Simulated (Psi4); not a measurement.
**CH2InN (SMILES N#[C][InH2]) at HF/def2-SV(P) (core potential, sweep point 1)**

Aim: the energy change on altering one bond length of CH2InN at HF/def2-SV(P) (core potential, sweep point 1), from 2 runs. Input form: a Python script.

The calculation is run with Psi4 1.11.

### Step 1. The system as given

The species is CH2InN (5 atoms), meant as a singlet with charge 0. As SMILES, `N#[C][InH2]`. Geometry: relaxed at PBE0-D4/def2-TZVP.

Bond lengths: N1–C2 1.154 Å, C2–In3 2.136 Å, In3–H4 1.704 Å, In3–H5 1.704 Å. Angles: N1–C2–In3 180.0°, C2–In3–H4 114.3°, C2–In3–H5 114.4°, H4–In3–H5 131.3°.

### Step 2. The energy at HF/def2-SV(P) (core potential, sweep point 1)

File run.py:

```python
import psi4

psi4.set_memory(1600000000)
psi4.set_num_threads(1)
psi4.set_output_file('ch2inn.out', False)

geom = psi4.geometry("""
N      0.27382132    -3.61410121     3.00844399
C      0.15533549    -1.94906352     1.60418851
In    -0.06349480     1.13251287    -0.99399594
H     -1.93281188     0.57825619    -3.55627559
H      1.66163618     3.71350081    -0.14059562
units bohr
symmetry c1
""")

psi4.set_options(dict(reference='rhf', puream=True, scf_type='pk'))

E = psi4.energy('hf/def2-SV(P)')
print(f'hf/def2-SV(P) energy: {E:.10f} Eh')
for k, v in sorted(psi4.core.scalar_variables().items()):
    print(f'{k:45s} {v:18.10f}')
```

The run is started by

```console
$ python run.py
```

ch2inn.out (excerpt; [...] marks lines left out):

```text
[...]
    !!!  WARNING: ECP capability is in beta. Please check occupations closely.  !!!
[...]
  Running in c1 symmetry.
[...]
  Nuclear repulsion =   91.016401324794174
[...]
  Multiplicity = 1
[...]
  Nalpha       = 18
  Nbeta        = 18
[...]
    Number of basis functions: 58
[...]
   @RHF iter   1:  -282.53824596818464   -1.93795e+00   4.50694e-03 DIIS/ADIIS
[...]
   @RHF iter   9:  -282.57861285335588   -1.02293e-07   7.73476e-07 DIIS
[...]
    Orbital Energies [Eh]
    ---------------------
    Doubly Occupied:
       1A    -15.563283     2A    -11.240955     3A     -5.429225
       4A     -3.690045     5A     -3.682595     6A     -3.680678
       7A     -1.187296     8A     -1.078806     9A     -1.071951
      10A     -1.071249    11A     -1.068900    12A     -1.066526
      13A     -0.659540    14A     -0.556430    15A     -0.482910
      16A     -0.473451    17A     -0.461864    18A     -0.437069
[...]
  @RHF Final Energy:  -282.57861285335588
   => Energetics <=
    Nuclear Repulsion Energy =             91.0164013247941739
    One-Electron Energy =                -641.3845105885295652
    Two-Electron Energy =                 267.7894964103795132
    Total Energy =                       -282.5786128533558781
[...]
 Multipole Moments:
 ------------------------------------------------------------------------------------
     Multipole            Electronic (a.u.)      Nuclear  (a.u.)        Total (a.u.)
 ------------------------------------------------------------------------------------
 L = 1.  Multiply by 2.5417464519 to convert [e a0] to [Debye]
 Dipole X            :         -1.8114683            1.7154038           -0.0960645
 Dipole Y            :         25.5003582          -24.1470439            1.3533143
 Dipole Z            :        -21.5016481           20.3605645           -1.1410836
 Magnitude           :                                                    1.7727831
[...]
```

The script printed:

```text
hf/def2-SV(P) energy: -282.5786128534 Eh
CURRENT ENERGY                                   -282.5786128534
CURRENT REFERENCE ENERGY                         -282.5786128534
DD SOLVATION ENERGY                                 0.0000000000
HF KINETIC ENERGY                                 166.4901907303
HF POTENTIAL ENERGY                              -449.0688035836
HF TOTAL ENERGY                                  -282.5786128534
HF VIRIAL RATIO                                     2.6972688398
NUCLEAR REPULSION ENERGY                           91.0164013248
ONE-ELECTRON ENERGY                              -641.3845105885
PCM POLARIZATION ENERGY                             0.0000000000
PE ENERGY                                           0.0000000000
SCF ITERATION ENERGY                             -282.5786128534
SCF ITERATIONS                                      9.0000000000
SCF TOTAL ENERGY                                 -282.5786128534
TWO-ELECTRON ENERGY                               267.7894964104
```

Run time: 1.8 s. Hardware: 1 thread of Intel Xeon Platinum 8488C (Sapphire Rapids), shared host; peak memory 0.21 GiB.

### Step 3. The distorted shape, same level

File run.py:

```python
import psi4

psi4.set_memory('1600 MB')
psi4.set_num_threads(1)
psi4.set_output_file('run.log', False)

molecule = psi4.geometry("""
0 1
N      0.64770174    -3.50324421     3.52092260
C      0.52921591    -1.83820652     2.11666711
In     0.31038563     1.24336987    -0.48151733
H     -1.93281188     0.57825619    -3.55627559
H      2.03551661     3.82435781     0.37188298
units au
symmetry c1
""")

psi4.set_options({
    'basis': 'def2-SV(P)',
    'puream': True,
    'scf_type': 'pk',
})

energy_value, wavefunction = psi4.energy("hf", return_wfn=True)
print(f'hf energy: {energy_value:.10f} Eh')
```

The run is started by

```console
$ python run.py
```

run.log (excerpt; [...] marks lines left out):

```text
[...]
    !!!  WARNING: ECP capability is in beta. Please check occupations closely.  !!!
[...]
  Running in c1 symmetry.
[...]
  Nuclear repulsion =   89.788354773575321
[...]
  Multiplicity = 1
[...]
  Nalpha       = 18
  Nbeta        = 18
[...]
    Number of basis functions: 58
[...]
   @RHF iter   1:  -282.51945033751684   -1.99883e+00   4.53010e-03 ADIIS/DIIS
[...]
   @RHF iter   9:  -282.56135803233508   -9.54036e-08   7.76886e-07 DIIS
[...]
    Orbital Energies [Eh]
    ---------------------
    Doubly Occupied:
       1A    -15.569253     2A    -11.247282     3A     -5.438814
       4A     -3.700167     5A     -3.692607     6A     -3.689789
       7A     -1.192713     8A     -1.088070     9A     -1.081707
      10A     -1.079376    11A     -1.078308    12A     -1.072445
      13A     -0.659932    14A     -0.555382    15A     -0.484576
      16A     -0.469707    17A     -0.467103    18A     -0.415928
[...]
  @RHF Final Energy:  -282.56135803233508
   => Energetics <=
    Nuclear Repulsion Energy =             89.7883547735753211
    One-Electron Energy =                -638.7331505250642749
    Two-Electron Energy =                 266.3834377191539033
    Total Energy =                       -282.5613580323350789
[...]
 Multipole Moments:
 ------------------------------------------------------------------------------------
     Multipole            Electronic (a.u.)      Nuclear  (a.u.)        Total (a.u.)
 ------------------------------------------------------------------------------------
 L = 1.  Multiply by 2.5417464519 to convert [e a0] to [Debye]
 Dipole X            :         -1.3636694            1.4364350            0.0727656
 Dipole Y            :         25.6131429          -24.2297592            1.3833837
 Dipole Z            :        -20.8732403           19.9781814           -0.8950590
 Magnitude           :                                                    1.6492956
[...]
```

Standard output:

```text
hf energy: -282.5613580323 Eh
```

It took 1.8 s on 1 thread of Intel Xeon Platinum 8488C (Sapphire Rapids), shared host; peak memory 0.21 GiB.

### Step 4. Summary of results

At HF/def2-SV(P) (core potential, sweep point 1):

```
                                                          quantity          value
                                         first shape: total energy  -282.57861 Eh
                                        first shape: dipole moment         4.51 D
                                          first shape: HOMO energy      -11.89 eV
                                          first shape: LUMO energy        0.05 eV
                                        first shape: HOMO–LUMO gap       11.94 eV
                                     distorted shape: total energy  -282.56136 Eh
                                    distorted shape: dipole moment         4.19 D
                                      distorted shape: HOMO energy      -11.32 eV
                                      distorted shape: LUMO energy       -0.04 eV
                                    distorted shape: HOMO–LUMO gap       11.28 eV
energy change with the In3–H4 bond stretched from 1.704 to 2.045 Å       0.470 eV
```

With the In3–H4 bond stretched from 1.704 to 2.045 Å the energy rises by 0.47 eV (45.3 kJ/mol). The first shape isn't relaxed at this level, so the change isn't measured from a minimum.
